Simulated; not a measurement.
# C2F3I (trifluoroiodoethylene) at wB97X/def2-SVP (core potential)

Aim: the vertical ionisation energy of C2F3I (trifluoroiodoethylene) at wB97X/def2-SVP (core potential), from 2 runs. 

The results are computed with an electronic-structure code.

45 further runs of the same task are left out: 1 that didn't finish, 44 set aside as unsound or not needed. Runs told in other sessions of the task aren't counted.

### 1 The system as given

The species is C2F3I (6 atoms), meant as a singlet with charge 0. As SMILES, `FC(F)=C(F)I`. The shape is that of a PBE0-D4/def2-TZVP optimisation.

Bond lengths: F1–C2 1.309 Å, C2–F3 1.307 Å, C2–C4 1.325 Å, C4–F5 1.329 Å, C4–I6 2.055 Å. Angles: F1–C2–F3 112.1°, F1–C2–C4 123.6°, F3–C2–C4 124.3°, C2–C4–F5 119.5°, C2–C4–I6 124.0°, F5–C4–I6 116.5°.

### 2 The energy at wB97X/def2-SVP (core potential)

input.yaml reads:

```yaml
crystal:
  periodic: [false, false, false]
  atoms:
    - {symbol: F, position_ang: [0.782200, -1.666200, 0.357400]}
    - {symbol: C, position_ang: [-0.077200, -0.685500, 0.243100]}
    - {symbol: F, position_ang: [-1.268000, -1.024600, 0.661800]}
    - {symbol: C, position_ang: [0.232800, 0.507600, -0.241400]}
    - {symbol: F, position_ang: [1.477400, 0.747900, -0.640000]}
    - {symbol: I, position_ang: [-1.105100, 2.056700, -0.427000]}
basis:
  gaussian: {orbitals: def2-SVP}
hamiltonian: {xc: {name: wB97X}}
accuracy: high
output: {orbitals: {seedname: orbitals}}
```

Command:

```sh
$ dft run input.yaml --threads 1 --pin off --max-ram 2610MiB --events-out events.jsonl --progress --plain --runs-dir runs
```

Output:

```text
Warning: RAYON_NUM_THREADS=1 ignored (pool sized by the plan → 1); use --threads N
Functional definition: wB97X
  name "wB97X"
  parameter omega = 0.3/bohr
  parameter cx = 0.157706
  parameter cx1 = 0.726479
  parameter cx2 = 1.04760
  parameter cx3 = -5.70635
  parameter cx4 = 13.2794
  parameter css1 = -4.33879
  parameter css2 = 18.2308
  parameter css3 = -31.7430
  parameter css4 = 17.2901
  parameter cos1 = 2.37031
  parameter cos2 = -11.3995
  parameter cos3 = 6.58405
  parameter cos4 = -3.78132
  exchange = spin_sum(e_x_unif_sr(omega)*poly(b97_u_x, 1 - cx, cx1, cx2, cx3, cx4)) + cx*exact_x_sr(omega)
      + exact_x_lr(omega)
  correlation = spin_sum(e_c_pw_same_spin*poly(b97_u_same, 1, css1, css2, css3, css4))
      + integral(e_c_pw_opposite_spin*poly(b97_u_opposite, 1, cos1, cos2, cos3, cos4))
2193 factors; integrals over basis functions are off by at most 8.2e-9 eV
332 factors; integrals over basis functions are off by at most 1.9e-9 eV
mean field evaluation 1: about -18312.6573 eV, gradient 3.2e1 eV
mean field evaluation 2: about -18312.9702 eV, gradient 3.2e1 eV
mean field evaluation 4: about -18314.4122 eV, gradient 9.0e-1 eV
mean field evaluation 8: about -18314.5642 eV, gradient 8.2e-2 eV
mean field evaluation 16: about -18314.5642 eV, gradient 6.6e-5 eV
mean field -18314.56419356 eV, -673.0478200559 hartree, gradient 2.7e-8 eV, S^2 0.000000; 0 other end points of the search recorded, 0 dependent functions left out
reference -18314.56419181 eV, -673.0478199915 hartree; 32, 32 occupied and 64, 64 virtual orbitals, 2193 factors
Total energy: -18314.56419181 eV, -673.0478199915 hartree
```

It took 38 s on 1 thread of Arm Neoverse V1, shared host; peak memory 0.6 GiB.

### 3 The doublet cation at the same level

run.yaml reads:

```yaml
crystal:
  periodic: [false, false, false]
  atoms:
    - {symbol: F, position_ang: [0.782200, -1.666200, 0.357400]}
    - {symbol: C, position_ang: [-0.077200, -0.685500, 0.243100]}
    - {symbol: F, position_ang: [-1.268000, -1.024600, 0.661800]}
    - {symbol: C, position_ang: [0.232800, 0.507600, -0.241400]}
    - {symbol: F, position_ang: [1.477400, 0.747900, -0.640000]}
    - {symbol: I, position_ang: [-1.105100, 2.056700, -0.427000]}
basis:
  gaussian:
    orbitals: def2-SVP
total_charge: 1
magnetization:
  spin_polarized: true
  initial_magnetization: 1
hamiltonian:
  xc: {name: wB97X}
accuracy: high
output: {orbitals: {seedname: orbitals}}
```

Command:

```sh
$ dft run run.yaml --threads 1 --pin off --max-ram 2610MiB --events-out events.jsonl --progress --plain --runs-dir runs
```

Output, cut to the lines that bear on the results:

```text
Warning: RAYON_NUM_THREADS=1 ignored (pool sized by the plan → 1); use --threads N
Functional definition: wB97X
  name "wB97X"
[...]
      + exact_x_lr(omega)
[...]
      + integral(e_c_pw_opposite_spin*poly(b97_u_opposite, 1, cos1, cos2, cos3, cos4))
2194 factors; integrals over basis functions are off by at most 8.2e-9 eV
332 factors; integrals over basis functions are off by at most 1.9e-9 eV
[...]
mean field -18305.09097318 eV, -672.6996856280 hartree, gradient 5.8e-8 eV, S^2 0.758987; 2 other end points of the search recorded, 0 dependent functions left out
reference -18305.09097145 eV, -672.6996855644 hartree; 32, 31 occupied and 64, 65 virtual orbitals, 2194 factors
Total energy: -18305.09097145 eV, -672.6996855644 hartree
```

Wall time 87 s (1 thread of Arm Neoverse V1, shared host); peak memory 1 GiB.

### 4 Outcome

Level: wB97X/def2-SVP (core potential).

| quantity | value |
| --- | --- |
| singlet C2F3I: total energy | -673.04782 Eh |
| singlet C2F3I: HOMO energy | -9.33 eV |
| singlet C2F3I: LUMO energy | 1.12 eV |
| singlet C2F3I: HOMO–LUMO gap | 10.45 eV |
| doublet cation: total energy | -672.69969 Eh |
| doublet cation: HOMO energy (highest over α and β) | -16.38 eV |
| doublet cation: LUMO energy (lowest over α and β) | -9.61 eV |
| doublet cation: ⟨S²⟩ | 0.759 |
| vertical ionisation energy (to the doublet cation) | 9.473 eV |

What this shows: Removing an electron at fixed nuclei costs 9.47 eV (218 kcal/mol). −ε(HOMO) before ionisation, 9.33 eV, is 0.14 eV below this ionisation energy.
